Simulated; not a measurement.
Debugging vertical energies of changing the electron count of C2H3O2Sb, SMILES O=[CH][Sb]1[CH2][O]1 (the Python package of the program (0.2.0)).

The script, `ip_c2h3o2sb.py`:
```python
"""Removing and adding an electron on C2H3O2Sb at fixed geometry."""

import dft as az

BASIS_SET = "def2-SVPD"
XC = "r2scan"
DISPERSION = "d3bj"


def single_point(molecule, charge=0, unpaired=0):
    calc = (
        molecule
        .basis(gaussian=BASIS_SET)
        .functional(XC, dispersion=DISPERSION)
    )
    if charge:
        calc = calc.charge(charge)
    if unpaired:
        calc = calc.spin("collinear", total=unpaired)
    return calc.run(threads=1).report["free_energy_ev"]

geometry_ang = [
    ("O", [0.5561, 0.1154, 2.7425]),
    ("C", [0.2933, 0.4612, 1.5678]),
    ("Sb", [1.2814, -0.566, -0.0192]),
    ("C", [-0.3263, -0.5127, -1.266]),
    ("O", [0.3723, 0.5927, -1.4615]),
    ("H", [-0.3939, 1.2829, 1.3346]),
    ("H", [-0.3557, -1.1702, -2.1579]),
    ("H", [-1.3349, -0.2603, -0.7962]),
]
geometry = az.Crystal.molecule()
for symbol, xyz in geometry_ang:
    geometry = geometry.atom(symbol, xyz)

# total-energy differences at one geometry
parent = single_point(geometry, 0, 0)
cation = single_point(geometry, 1, 1)
print(f"E(N)   = {parent:.5f} eV")
print(f"E(N-1) = {cation:.5f} eV  (1 unpaired)")
print(f"vertical ionisation energy {cation - parent:.3f} eV")
anion = single_point(geometry, -1, 1)
print(f"E(N+1) = {anion:.5f} eV  (1 unpaired)")
print(f"vertical electron affinity {parent - anion:.3f} eV" + ("" if anion < parent else " (unbound in this basis)"))
print(f"fundamental gap IP - EA = {cation + anion - 2 * parent:.3f} eV")
```

```console
$ python ip_c2h3o2sb.py
Traceback (most recent call last):
  File "ip_c2h3o2sb.py", line 37, in <module>
    parent = single_point(geometry, 0, 0)
  File "ip_c2h3o2sb.py", line 13, in single_point
    .basis(gaussian=BASIS_SET)
     ^^^^^
AttributeError: 'Crystal' object has no attribute 'basis'
```

Find the fault and give the corrected script.

The fault: settings are called on the crystal, without .calculation(). The correction:

```diff
--- before
+++ after
@@ -11,3 +11,3 @@
     calc = (
-        molecule
+        molecule.calculation()
         .basis(gaussian=BASIS_SET)
```

The mended script runs so:

```console
$ python ip_c2h3o2sb.py
DeckWarning: the engine holds no damping parameters fitted to this dispersion correction and functional, so the run takes those fitted to r2scan beside the three-body term, which d3bj leaves out (hamiltonian.dispersion, under Limitations)
E(N)   = -12747.21774 eV
E(N-1) = -12738.29033 eV  (1 unpaired)
vertical ionisation energy 8.927 eV
E(N+1) = -12747.91156 eV  (1 unpaired)
vertical electron affinity 0.694 eV
fundamental gap IP - EA = 8.234 eV
```
(Warnings from the package without file and line.)

What to keep in mind:
- Total energies depend on the basis set; only differences at equal settings carry meaning.
- The geometry is a force-field or estimated start, not a minimum of this method, and the basis set is short of its limit. All parts are taken at fixed geometry, without zero-point energy. At an unrelaxed start these energies can be a whole eV from those at the minimum, and a small affinity can change sign.
- def2 sets replace the cores of elements past krypton by effective core potentials.
- A dispersion term here runs with damping parameters fitted for another variant or functional.
- Finished in 80 s on 1 thread of Arm Neoverse V2, on a shared host, peak memory 0.36 GiB.
